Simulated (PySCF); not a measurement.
# 4-fluoro-2-methylaniline: runs on many settings, part 2 of 2

PySCF 2.14.0. Atoms count from 0. Earlier steps stand in the parts before.

## (4) TDDFT and polarisability: PBE0/6-31G in dichloromethane

The job: settings as JSON, then the geometry in Å.

```
{"job": {"kind": "uv", "xc": "PBE0", "basis": "6-31G", "solvent": "dichloromethane", "nstates": 25, "ntriplets": 0, "tda": false, "grid": 3, "scf": {"aux": "def2-qzvpp-jkfit"}}, "charge": 0, "multiplicity": 1}
C     -1.520691    -1.279427    -0.798632
C     -0.310024    -0.564562    -0.274902
C      0.931474    -1.176162    -0.298637
C      2.041096    -0.515720     0.195329
F      3.245947    -1.137010     0.160054
C      1.950784     0.757889     0.719924
C      0.715405     1.375349     0.739838
C     -0.421531     0.734266     0.249300
N     -1.655908     1.349881     0.350605
H     -1.255541    -2.278466    -1.132679
H     -2.280063    -1.363321    -0.021692
H     -1.955782    -0.743534    -1.644174
H      1.043514    -2.172101    -0.698716
H      2.830579     1.251640     1.099832
H      0.621924     2.372434     1.145338
H     -2.357224     1.056109    -0.308974
H     -1.630958     2.344765     0.508275
```

Level: TDDFT PBE0/6-31G, vertical, IEF-PCM dichloromethane (non-equilibrium linear response), core orbitals frozen in the response.

What it wrote:

```text
final grid: 205456 points
cycle   1  E = -425.5208320136  dE =  1.673e+00  |g| = 5.467e-01  |ddm| = 4.231e+00
cycle   2  E = -425.5016793161  dE =  1.915e-02  |g| = 6.602e-01  |ddm| = 1.286e+00
cycle   3  E = -425.5842801051  dE = -8.260e-02  |g| = 7.650e-02  |ddm| = 6.861e-01
cycle   4  E = -425.5856564462  dE = -1.376e-03  |g| = 2.586e-02  |ddm| = 1.206e-01
cycle   5  E = -425.5858139372  dE = -1.575e-04  |g| = 9.133e-03  |ddm| = 3.633e-02
cycle   6  E = -425.5858364624  dE = -2.253e-05  |g| = 1.015e-03  |ddm| = 1.272e-02
cycle   7  E = -425.5858366368  dE = -1.744e-07  |g| = 6.796e-04  |ddm| = 2.129e-03
cycle   8  E = -425.5858367528  dE = -1.160e-07  |g| = 6.762e-05  |ddm| = 8.724e-04
cycle   9  E = -425.5858367539  dE = -1.039e-09  |g| = 3.153e-05  |ddm| = 1.139e-04
cycle  10  E = -425.5858367541  dE = -2.664e-10  |g| = 7.826e-06  |ddm| = 4.690e-05
converged SCF energy = -425.5858367541

Static polarisability (au): isotropic 93.242, principal 37.876 113.177 128.672

Singlet excitations
state   eV       nm        f      main configurations
  1   4.8468    255.8   0.09262   H->L 0.92
  2   5.8981    210.2   0.21217   H->L+1 0.90, H-1->L 0.09
  3   7.0063    177.0   0.50259   H-1->L 0.70, H->L+2 0.20
  4   7.0394    176.1   0.18063   H-1->L+1 0.56, H->L+2 0.18, H-2->L 0.18
  5   7.0691    175.4   0.20710   H->L+2 0.60, H-1->L 0.17, H-1->L+1 0.14
  6   7.4668    166.0   0.00655   H->L+3 0.98
  7   7.9366    156.2   0.35014   H-2->L 0.72, H-1->L+1 0.19
  8   8.0468    154.1   0.03967   H->L+4 0.64, H-3->L 0.28
  9   8.0672    153.7   0.00277   H-3->L 0.67, H->L+4 0.30
 10   8.5649    144.8   0.00967   H-2->L+1 0.73, H-3->L+1 0.19
 11   8.6269    143.7   0.00119   H-3->L+1 0.79, H-2->L+1 0.16
 12   8.6772    142.9   0.00122   H-1->L+2 0.73, H-1->L+3 0.24
 13   8.8206    140.6   0.01033   H->L+5 0.87
 14   9.0431    137.1   0.00153   H-4->L 0.36, H-1->L+3 0.26, H-5->L 0.22
 15   9.0522    137.0   0.00066   H-1->L+3 0.45, H-4->L 0.23, H-1->L+2 0.14
 16   9.1433    135.6   0.03578   H->L+6 0.85
 17   9.3866    132.1   0.03414   H-5->L 0.53, H-4->L 0.23, H-6->L 0.12
 18   9.5101    130.4   0.00688   H->L+7 0.69
 19   9.5668    129.6   0.00450   H->L+8 0.51, H-1->L+4 0.15, H->L+9 0.09
 20   9.6194    128.9   0.03927   H-6->L 0.70, H-4->L 0.12
 21   9.6967    127.9   0.00223   H-1->L+4 0.60, H->L+8 0.19
 22   9.7249    127.5   0.00150   H-5->L+1 0.41, H-4->L+1 0.40, H-1->L+4 0.08
 23   9.8641    125.7   0.00283   H->L+9 0.80, H->L+8 0.16
 24  10.0224    123.7   0.01057   H-6->L+1 0.49, H-4->L+1 0.23, H-5->L+1 0.19
 25  10.1056    122.7   0.00152   H-7->L 0.68, H-8->L 0.21
```

Wall time 20 s (1 thread of Arm Neoverse V2, shared host); peak memory 0.74 GiB.

Key values: HOMO -5.57 eV, LUMO 0.22 eV; lowest singlet 4.85 eV.

## (5) NMR shieldings: wB97X-D/pcSseg-1

Same as in step 4 but for these lines:

```diff
@@ -1,2 +1,2 @@
-{"job": {"kind": "uv", "xc": "PBE0", "basis": "6-31G", "solvent": "dichloromethane", "nstates": 25, "ntriplets": 0, "tda": false, "grid": 3, "scf": {"aux": "def2-qzvpp-jkfit"}}, "charge": 0, "multiplicity": 1}
+{"job": {"kind": "nmr", "xc": "wB97X-D", "basis": "pcSseg-1", "pop": true, "scf": {"max_cycle": 3}}, "charge": 0, "multiplicity": 1}
 C     -1.520691    -1.279427    -0.798632
```

With the program's defaults for keys left out, this is: GIAO wB97X-D/pcSseg-1 NMR shielding, non-relativistic, gas phase.

What it wrote:

```text
final grid: 144032 points
cycle   1  E = -425.9036259588  dE =  1.941e+00  |g| = 5.500e-01  |ddm| = 4.040e+00
cycle   2  E = -425.9226401087  dE = -1.901e-02  |g| = 5.445e-01  |ddm| = 9.154e-01
cycle   3  E = -425.9664595536  dE = -4.382e-02  |g| = 6.654e-02  |ddm| = 4.189e-01
SCF not converged, last energy = -425.9664595536
```

Wall time 6.3 s (1 thread of Arm Neoverse V2, shared host); peak memory 0.86 GiB.

Why it failed: The cap of 3 cycles ended the SCF at a gradient of 6.7e-02. The remedy is to raise the cap. Numbers printed on the way are no properties of the molecule.

## (6) Nuclear shieldings: HCTH407/pcSseg-1

Same as in step 5 but for these lines:

```diff
@@ -1,2 +1,2 @@
-{"job": {"kind": "nmr", "xc": "wB97X-D", "basis": "pcSseg-1", "pop": true, "scf": {"max_cycle": 3}}, "charge": 0, "multiplicity": 1}
+{"job": {"kind": "nmr", "xc": "HCTH407", "basis": "pcSseg-1", "pop": true}, "charge": 0, "multiplicity": 1}
 C     -1.520691    -1.279427    -0.798632
```

With the program's defaults for keys left out, this is: GIAO HCTH407/pcSseg-1 NMR shielding, non-relativistic, gas phase.

What it wrote:

```text
coarse grid: 14712 points
cycle   1  E = -425.8810735926  dE =  1.250e+00  |g| = 7.329e-01  |ddm| = 4.172e+00
cycle   2  E = -425.7667369395  dE =  1.143e-01  |g| = 1.062e+00  |ddm| = 1.813e+00
cycle   3  E = -425.9946389220  dE = -2.279e-01  |g| = 1.674e-01  |ddm| = 1.102e+00
cycle   4  E = -426.0012645246  dE = -6.626e-03  |g| = 6.046e-02  |ddm| = 2.345e-01
cycle   5  E = -426.0021754738  dE = -9.109e-04  |g| = 2.473e-02  |ddm| = 8.157e-02
cycle   6  E = -426.0023226201  dE = -1.471e-04  |g| = 4.128e-03  |ddm| = 3.219e-02
cycle   7  E = -426.0023254423  dE = -2.822e-06  |g| = 2.320e-03  |ddm| = 7.820e-03
final grid: 144032 points
cycle   8  E = -426.0501513306  dE = -1.507e-04  |g| = 9.935e-03  |ddm| = 9.215e-02
cycle   9  E = -426.0500974430  dE =  5.389e-05  |g| = 1.779e-02  |ddm| = 2.861e-02
cycle  10  E = -426.0501696362  dE = -7.219e-05  |g| = 3.879e-03  |ddm| = 2.049e-02
cycle  11  E = -426.0501738896  dE = -4.253e-06  |g| = 6.038e-04  |ddm| = 4.350e-03
cycle  12  E = -426.0501739595  dE = -6.988e-08  |g| = 3.453e-04  |ddm| = 9.023e-04
cycle  13  E = -426.0501739870  dE = -2.757e-08  |g| = 5.906e-05  |ddm| = 3.755e-04
cycle  14  E = -426.0501739875  dE = -4.991e-10  |g| = 3.547e-05  |ddm| = 9.152e-05
cycle  15  E = -426.0501739879  dE = -3.362e-10  |g| = 9.231e-06  |ddm| = 4.640e-05
converged SCF energy = -426.0501739879

GIAO shielding tensors (ppm)
atom      isotropic    diamagn.    paramagn.     s11        s22        s33       span
  0 C      162.964     247.457     -84.493    150.912    154.143    183.836     32.924
  1 C       64.344     260.140    -195.796     -7.923     37.055    163.900    171.822
  2 C       67.468     252.424    -184.956     -8.419     65.543    145.279    153.698
  3 C       23.806     255.039    -231.234    -42.497     36.148     77.767    120.264
  4 F      286.036     479.373    -193.336    213.772    306.742    337.595    123.823
  5 C       70.431     255.628    -185.198     -8.903     58.808    161.387    170.291
  6 C       72.070     255.172    -183.102     -5.629     67.858    153.980    159.608
  7 C       44.686     253.564    -208.878    -34.504     21.474    147.087    181.592
  8 N      189.509     316.716    -127.207    159.534    176.635    232.358     72.824
  9 H       29.492      29.956      -0.464     24.561     29.144     34.770     10.209
 10 H       29.486      29.786      -0.300     25.368     27.955     35.135      9.767
 11 H       29.656      30.104      -0.448     25.540     27.997     35.430      9.890
 12 H       24.836      32.404      -7.568     21.346     24.343     28.819      7.473
 13 H       24.855      29.785      -4.930     21.701     25.616     27.250      5.548
 14 H       25.241      32.479      -7.238     21.437     25.473     28.813      7.376
 15 H       28.528      33.460      -4.931     20.989     29.064     35.532     14.544
 16 H       28.339      32.138      -3.799     21.578     27.131     36.308     14.730
```

Run time: 36 s. Hardware: 1 thread of Arm Neoverse V2, shared host; peak memory 0.79 GiB.

This run: δ C3 159.8, C7 139.0, C1 119.3, C2 116.2, H12 6.83, H13 6.81 ppm.

## (7) Side by side: NMR shifts

Shifts (ppm) of some atoms, chosen among heavy atoms and hydrogens apart, with basis size and wall time:

| run | C7 | C1 | C2 | C5 | C6 | H12 | H13 | functions | time |
| --- | --- | --- | --- | --- | --- | --- | --- | --- | --- |
| PBE0/pcSseg-1 | 146.0 | 125.0 | 123.0 | 119.7 | 117.4 | 7.10 | 7.06 | 193 | 28 s |
| HCTH407/pcSseg-1 | 139.0 | 119.3 | 116.2 | 113.2 | 111.6 | 6.83 | 6.81 | 193 | 36 s |

## (8) Comparing the runs: electronic excitations

Excitations and ground-state properties, with basis size and wall time:

| run | lowest singlet (eV) | brightest (eV) | f | gap (eV) | α (Å³) | μ (D) | functions | time |
| --- | --- | --- | --- | --- | --- | --- | --- | --- |
| PBE0/def2-SVPD | 4.68 | 5.65 | 0.106 | 5.63 | 13.36 | 3.30 | 247 | 43 s |
| PBE0/6-31G in dichloromethane | 4.85 | 7.01 | 0.503 | 5.79 | 13.82 | 4.47 | 97 | 20 s |

## (9) Outcome

What follows sums up all 2 parts.

```
                                                              quantity                                               value
                                13C shifts against TMS (PBE0/pcSseg-1)  164.7, 146.0, 125.0, 123.0, 119.7, 117.4, 20.2 ppm
1H shifts against TMS (PBE0/pcSseg-1, means over atoms taken as alike)                    7.10, 7.06, 6.64, 3.25, 2.18 ppm
                              19F shifts against CFCl3 (PBE0/pcSseg-1)                                          -134.4 ppm
                                15N shifts against NH3 (PBE0/pcSseg-1)                                            72.0 ppm
                                 surface potential, least and greatest                                  -1.04 V and 1.86 V
                                       lowest singlet (PBE0/def2-SVPD)                         4.68 eV (265 nm), f = 0.062
                              brightest single state of those computed                         state 3, 5.65 eV, f = 0.106
                                                        lowest triplet                                             3.71 eV
                                              range of the shift of C7                                  139.0 to 146.0 ppm
                                           range of the lowest singlet                                     4.68 to 4.85 eV
                                         property runs in this session     5, of which 1 failed and 0 gave unsound results
```

What this shows: Single values in the summary come from the first run of each kind that ended normally (PBE0/pcSseg-1; PBE0/def2-SVPD), which need not be the best level. At PBE0/pcSseg-1: The largest span, 200 ppm, is at C7, where the paramagnetic term is -212 ppm. NICS(1)zz of -25 ppm above the planar ring from C1 marks a diatropic (aromatic) ring current. The first singlet state (HOMO→LUMO 0.91) lies at 4.68 eV and is bright; of the 6 states computed, the strongest absorption comes from state 3 at 5.65 eV. The lowest triplet lies 0.97 eV below the lowest singlet (triplets in Tamm-Dancoff, singlets in full TDDFT). Across the 2 runs the shift of C7 moves most, between 139.0 (HCTH407/pcSseg-1) and 146.0 ppm (PBE0/pcSseg-1). Part of that comes from the computed reference. The lowest singlet runs from 4.68 eV (PBE0/def2-SVPD) to 4.85 eV (PBE0/6-31G in dichloromethane), while the orbital gap spans 5.63 to 5.79 eV. The lowest state need not be the same one in every run. The runs solved for a few states only, so the brightest column depends on that window.
